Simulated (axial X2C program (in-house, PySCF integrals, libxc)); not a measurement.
# All-electron X2C curves of GaCa

Aim: find the lowest determinant of GaCa, scan the bond at several levels and fit the constants, once spin-free and once with spin–orbit coupling.

Program: an in-house X2C program for linear molecules on PySCF integrals. Level of theory: all-electron X2C, Ga dyall-cv3z, Ca dyall-cv3z. These are calculated values, not measurements.

## (1) Set-up

task.json

```json
{
 "zs": [
  31,
  20
 ],
 "q": 0,
 "bas": [
  "dyall-cv3z",
  "dyall-cv3z"
 ],
 "levels": [
  "PBE0",
  "HF",
  "TPSSh"
 ],
 "cc": true,
 "r0": 2.95,
 "thr": -1.0,
 "nmax": 90,
 "npts": 10,
 "nst": 2,
 "ntry": 6
}
```

Keys: zs atomic numbers; q charge; bas basis sets; levels methods (HF also brings MP2); cc coupled cluster on or off; r0 starting distance in Å; thr threshold in hartree for freezing inner shells (an s shell follows its p shell); nmax most natural virtual spinors; npts points asked for on the curve; nst determinants followed; ntry starts of the search.

Started as:

```sh
$ python so2c.py task.json out
```

Spin-free means the one-electron spin-free X2C Hamiltonian; two-component (2c) means X2C with spin–orbit coupling and atomic mean-field two-electron Coulomb and Gaunt terms. Basis: Ga dyall-cv3z contracted to [9s9p7d4f1g], Ca dyall-cv3z contracted to [11s12p6d4f]; Gaussian nuclei, density fitting. Masses: Ga 68.926 u, Ca 39.963 u.

Notation: σ, π±, δ± give the projection m of an orbital's angular momentum (0, ±1, ±2), α and β its spin, Λ and M_S the sums; ω is the projection of a spinor's total angular momentum and Ω the sum. Logs are in hartree.

The results follow Hamiltonian by Hamiltonian and level by level.

## (2) Which state to follow

PBE0 moves the distance from 2.950 Å to 3.108 Å and compares determinants there.

Spin-free determinants:

| ΔE (eV) | state | open shells |
| --- | --- | --- |
| 0.00 | M_S = 1/2, Λ = 1 | beyond closed shells: π+α |
| 0.35 | M_S = 1/2, Λ = 0 | beyond closed shells: σα |
| 0.68 | M_S = 3/2, Λ = 1 | beyond closed shells: 2 × σα, π+α |
| 0.68 | M_S = 3/2, Λ = 0 | beyond closed shells: σα, π+α, π-α |
| 0.96 | M_S = 1/2, Λ = 0 | beyond closed shells: σβ, π+α, π-α |
| 0.99 | M_S = 1/2, Λ = 1 | beyond closed shells: 2 × σα, π+β |
| 1.34 | M_S = 1/2, Λ = 2 | beyond closed shells: σα, π+α, π+β |

Two-component determinants:

```csv
ΔE (eV),state,open shells
0.00,Ω = 1/2,excess of +ω over −ω: ω = 1/2
0.05,Ω = 3/2,excess of +ω over −ω: ω = 3/2
0.73,Ω = 5/2,"excess of +ω over −ω: 2 × ω = 1/2, ω = 3/2"
0.98,Ω = 1/2,"excess of +ω over −ω: 2 × ω = -1/2, ω = 3/2"
1.00,Ω = 3/2,excess of +ω over −ω: 3 × ω = 1/2
2.24,Ω = 5/2,excess of +ω over −ω: ω = 5/2
2.56,Ω = 7/2,"excess of +ω over −ω: 2 × ω = 1/2, ω = 5/2"
```

## (3) PBE0, spin-free

State followed: M_S = 1/2, Λ = 1 (beyond closed shells: π+α). The scan is laid around 3.108 Å, a first estimate of the minimum, and this SCF restarts from the orbitals of the search.

Output at 3.108 Å:

```text
spin-free X2C-1e  PBE0
basis functions 213  fitting functions 967  grid points 5805
iter        total energy     max residual
   1      -2623.940930306     7.50e-05
   2      -2623.940930406     7.21e-05
   3      -2623.940930475     1.90e-05
   4      -2623.940930490     2.01e-05
   5      -2623.940930499     1.94e-05
converged
one-electron -3851.11798811  Coulomb 1233.60103218  exact exchange -27.47137521  xc functional -84.51562085  nuclear repulsion 105.56302148
```

Along the bond, energies from the lowest point:

```csv
R (Å),E (eV),μ (D),HOMO (eV),LUMO (eV),iterations
2.704,0.2462,1.90,-4.12,-2.57,38
2.828,0.0994,2.04,-3.99,-2.47,25
2.921,0.0378,2.12,-3.90,-2.40,20
3.015,0.0072,2.18,-3.82,-2.34,18
3.108,0.0000,2.23,-3.76,-2.29,5
3.217,0.0133,2.26,-3.69,-2.23,14
3.326,0.0429,2.28,-3.64,-2.19,15
3.465,0.0956,2.27,-3.59,-2.14,15
3.636,0.1707,2.23,-3.54,-2.11,15
```

Dipoles are positive if Ca is the positive end.

Outer orbitals at the reference distance:

```json
{"symmetry": "π+α", "occupied": "yes", "ε (eV)": "-30.31", "atomic character": "100% Ca p"}
{"symmetry": "π-α", "occupied": "yes", "ε (eV)": "-30.28", "atomic character": "100% Ca p"}
{"symmetry": "π+β", "occupied": "yes", "ε (eV)": "-30.26", "atomic character": "100% Ca p"}
{"symmetry": "π-β", "occupied": "yes", "ε (eV)": "-30.26", "atomic character": "100% Ca p"}
{"symmetry": "σα", "occupied": "yes", "ε (eV)": "-30.24", "atomic character": "100% Ca p"}
{"symmetry": "σβ", "occupied": "yes", "ε (eV)": "-30.17", "atomic character": "100% Ca p"}
{"symmetry": "δ+α", "occupied": "yes", "ε (eV)": "-21.82", "atomic character": "100% Ga d"}
{"symmetry": "δ-α", "occupied": "yes", "ε (eV)": "-21.80", "atomic character": "100% Ga d"}
{"symmetry": "π+α", "occupied": "yes", "ε (eV)": "-21.79", "atomic character": "100% Ga d"}
{"symmetry": "σα", "occupied": "yes", "ε (eV)": "-21.79", "atomic character": "100% Ga d"}
{"symmetry": "π-α", "occupied": "yes", "ε (eV)": "-21.78", "atomic character": "100% Ga d"}
{"symmetry": "δ+β", "occupied": "yes", "ε (eV)": "-21.76", "atomic character": "100% Ga d"}
{"symmetry": "δ-β", "occupied": "yes", "ε (eV)": "-21.76", "atomic character": "100% Ga d"}
{"symmetry": "π+β", "occupied": "yes", "ε (eV)": "-21.73", "atomic character": "100% Ga d"}
{"symmetry": "π-β", "occupied": "yes", "ε (eV)": "-21.73", "atomic character": "100% Ga d"}
{"symmetry": "σβ", "occupied": "yes", "ε (eV)": "-21.73", "atomic character": "100% Ga d"}
{"symmetry": "σα", "occupied": "yes", "ε (eV)": "-10.14", "atomic character": "78% Ga s, 9% Ca p, 7% Ca s"}
{"symmetry": "σβ", "occupied": "yes", "ε (eV)": "-9.10", "atomic character": "78% Ga s, 8% Ca p, 7% Ca s"}
{"symmetry": "σα", "occupied": "yes", "ε (eV)": "-4.63", "atomic character": "50% Ga p, 42% Ca s, 5% Ga s"}
{"symmetry": "σβ", "occupied": "yes", "ε (eV)": "-4.41", "atomic character": "70% Ca s, 17% Ga p, 9% Ca p"}
{"symmetry": "π+α", "occupied": "yes", "ε (eV)": "-3.76", "atomic character": "70% Ga p, 14% Ca d, 14% Ca p"}
{"symmetry": "π-α", "occupied": "no", "ε (eV)": "-2.29", "atomic character": "66% Ga p, 18% Ca p, 14% Ca d"}
{"symmetry": "σα", "occupied": "no", "ε (eV)": "-1.99", "atomic character": "38% Ca s, 24% Ca p, 23% Ga p"}
{"symmetry": "σβ", "occupied": "no", "ε (eV)": "-1.60", "atomic character": "55% Ga p, 26% Ca p, 8% Ca d"}
{"symmetry": "π+β", "occupied": "no", "ε (eV)": "-1.60", "atomic character": "53% Ga p, 38% Ca p, 8% Ca d"}
```

PBE0 fields in the half plane through the axis: z from -2.4 to 5.4 Å across, distance from the axis 0.15 to 2.25 Å upwards; Ga lies at z = 0 and Ca at z = 3.108 Å; the ELF is damped to zero where the density is low.

log10 density (e/bohr³). Ten even steps from '0' (-4.06 ) to '9' (1.37 ):
```
000111122222222222222221111
001122222222222222222222211
011222333333333333333222221
112233344433333333333332221
112334444444333344444333222
122344555554444445665433322
123345577755444456776543322
123345689865444567987543322
```

ELF. Ten even steps from '0' (0.00 ) to '9' (0.97 ):
```
000012232222235677778888752
001234444433356776556899985
012456665544456642112479998
024677665555566310000148999
146776533345664101331015899
257875212124663137886212799
367863256512551179678611599
468852372731451285858821499
```

Re = 3.095 Å, ωe = 149.5 cm⁻¹, ωexe = 0.827 cm⁻¹, Be = 0.06956 cm⁻¹, De = 0.604 eV, μ = 2.22 D. ⟨S²⟩ = 0.99 against 0.75 for a pure state, so this determinant mixes spins.

## (4) HF, spin-free

Output at 3.108 Å:

```text
spin-free X2C-1e  HF
basis functions 213  fitting functions 967  grid points 5805
iter        total energy     max residual
   1      -2621.839435279     2.81e-01
   2      -2621.870052893     1.30e-02
   3      -2621.873426196     3.39e-02
   4      -2621.875848569     1.81e-02
   5      -2621.877512445     6.53e-03
   6      -2621.877956812     7.38e-03
   7      -2621.878134818     9.80e-04
   8      -2621.878157997     5.05e-04
   9      -2621.878165943     3.65e-04
  10      -2621.878167072     1.17e-04
  11      -2621.878167513     8.38e-05
  12      -2621.878167632     5.75e-05
  13      -2621.878167672     1.17e-05
  14      -2621.878167679     6.04e-06
  15      -2621.878167680     3.67e-06
  16      -2621.878167680     1.01e-06
converged
one-electron -3851.14416461  Coulomb 1233.75268383  exact exchange -110.04970838  xc functional 0.00000000  nuclear repulsion 105.56302148
```

No constants are quoted: the solution changes its character somewhere along the scan, so the fit is set aside.

## (5) TPSSh, spin-free

Output at 3.108 Å:

```text
spin-free X2C-1e  TPSSh
basis functions 213  fitting functions 967  grid points 5805
iter        total energy     max residual
   1      -2624.351181591     5.66e-02
   2      -2624.352048432     1.09e-02
   3      -2624.352468980     1.89e-02
   4      -2624.352651545     1.38e-03
   5      -2624.352655321     2.13e-03
   6      -2624.352669591     4.55e-04
   7      -2624.352670543     1.20e-04
   8      -2624.352671120     1.67e-04
   9      -2624.352671244     3.64e-05
  10      -2624.352671309     3.99e-05
  11      -2624.352671343     1.03e-05
  12      -2624.352671350     7.97e-06
converged
one-electron -3850.77431094  Coulomb 1233.23643831  exact exchange -10.98559750  xc functional -101.39222270  nuclear repulsion 105.56302148
```

Re = 3.070 Å, ωe = 155.5 cm⁻¹, ωexe = 0.735 cm⁻¹, Be = 0.07071 cm⁻¹, De = 0.637 eV, μ = 2.11 D. ⟨S²⟩ = 1.01 against 0.75 for a pure state, so this determinant mixes spins.

## (6) Correlated methods, spin-free

Correlated methods: 5 electrons correlated (frozen shells, counted by type: Ga 3 s, 2 p, 1 d; Ca 3 s, 2 p), 313 virtual spinors in MP2, 86 natural virtuals in coupled cluster.

Output of the correlated part at 3.108 Å:

```text
correlated 5  virtual 313  natural virtual 86  E(MP2) -0.055239733  MP2 remainder -0.001287266
iter   CCSD correlation   residual
   1     -0.065068961   1.26e-01
   2     -0.070630891   6.65e-02
   3     -0.072395842   3.95e-02
   4     -0.073440147   2.64e-02
   5     -0.074145419   1.74e-02
   6     -0.074540793   9.20e-03
   7     -0.074673027   4.14e-03
   8     -0.074660206   1.86e-03
   9     -0.074665984   9.51e-04
  10     -0.074661503   5.48e-04
  11     -0.074666506   2.83e-04
  12     -0.074666956   1.30e-04
  13     -0.074667702   6.21e-05
  14     -0.074668541   3.63e-05
  15     -0.074669881   2.41e-05
  16     -0.074670457   1.11e-05
  17     -0.074670611   4.99e-06
  18     -0.074670668   2.18e-06
  19     -0.074670667   9.23e-07
(T) -0.004117058  T1 0.1113  D1 0.1878  max T2 0.158
```

T1 in the output is the amplitude norm over the root of the electron number; divide by √2 for the Lee–Taylor value.

MP2: No constants are quoted: the reference changes its character somewhere along the scan, so the fit is set aside.

CCSD: No constants are quoted: the reference changes its character somewhere along the scan, so the fit is set aside.

CCSD(T): No constants are quoted: the reference changes its character somewhere along the scan, so the fit is set aside.

## (7) A higher determinant, spin-free

State: M_S = 1/2, Λ = 0 (beyond closed shells: σα).

Output at the reference distance:

```text
spin-free X2C-1e  PBE0
basis functions 213  fitting functions 967  grid points 5805
iter        total energy     max residual
   1      -2623.927989221     3.10e-05
   2      -2623.927989252     1.91e-05
   3      -2623.927989270     1.09e-05
   4      -2623.927989273     9.04e-06
converged
one-electron -3850.88814647  Coulomb 1233.39794329  exact exchange -27.47480777  xc functional -84.52599981  nuclear repulsion 105.56302148
```

```csv
R (Å),E above the lowest PBE0 point (eV)
2.704,1.004
2.828,0.712
2.921,0.554
3.015,0.437
3.108,0.352
3.217,0.286
3.326,0.248
3.465,0.228
3.636,0.235
```

No constants are quoted: too few points lie around the minimum for a second fit to confirm the first.

## (8) The spin-free curves together

Energy (eV) of the followed determinant, spin-free, from each level's lowest point:

```csv
R (Å),PBE0,HF (jumps),MP2 (its reference jumps),CCSD (its reference jumps),CCSD(T) (its reference jumps),TPSSh
2.704,0.246,0.636,0.634,n/a,n/a,0.223
2.828,0.099,0.198,0.189,0.212,0.214,0.084
2.921,0.038,0.100,0.095,0.113,0.114,0.028
3.015,0.007,0.040,0.037,0.050,0.050,0.002
3.108,0.000,0.009,0.008,0.015,0.014,0.000
3.217,0.013,0.000,0.000,0.000,0.000,0.019
3.326,0.043,0.012,0.012,0.003,0.004,0.055
3.465,0.096,0.045,0.044,0.022,0.025,0.116
3.636,0.171,0.098,0.095,n/a,n/a,0.202
```

(Part 1 of 2 ends here.)

Cost: 13 timed runs behind this (inputs of 2 atoms) needed 4.8 to 56 s of wall time each (median 14 s), on one thread of Intel Xeon at 2.6 GHz (Ice Lake). The hosts were shared, so the times are rough.
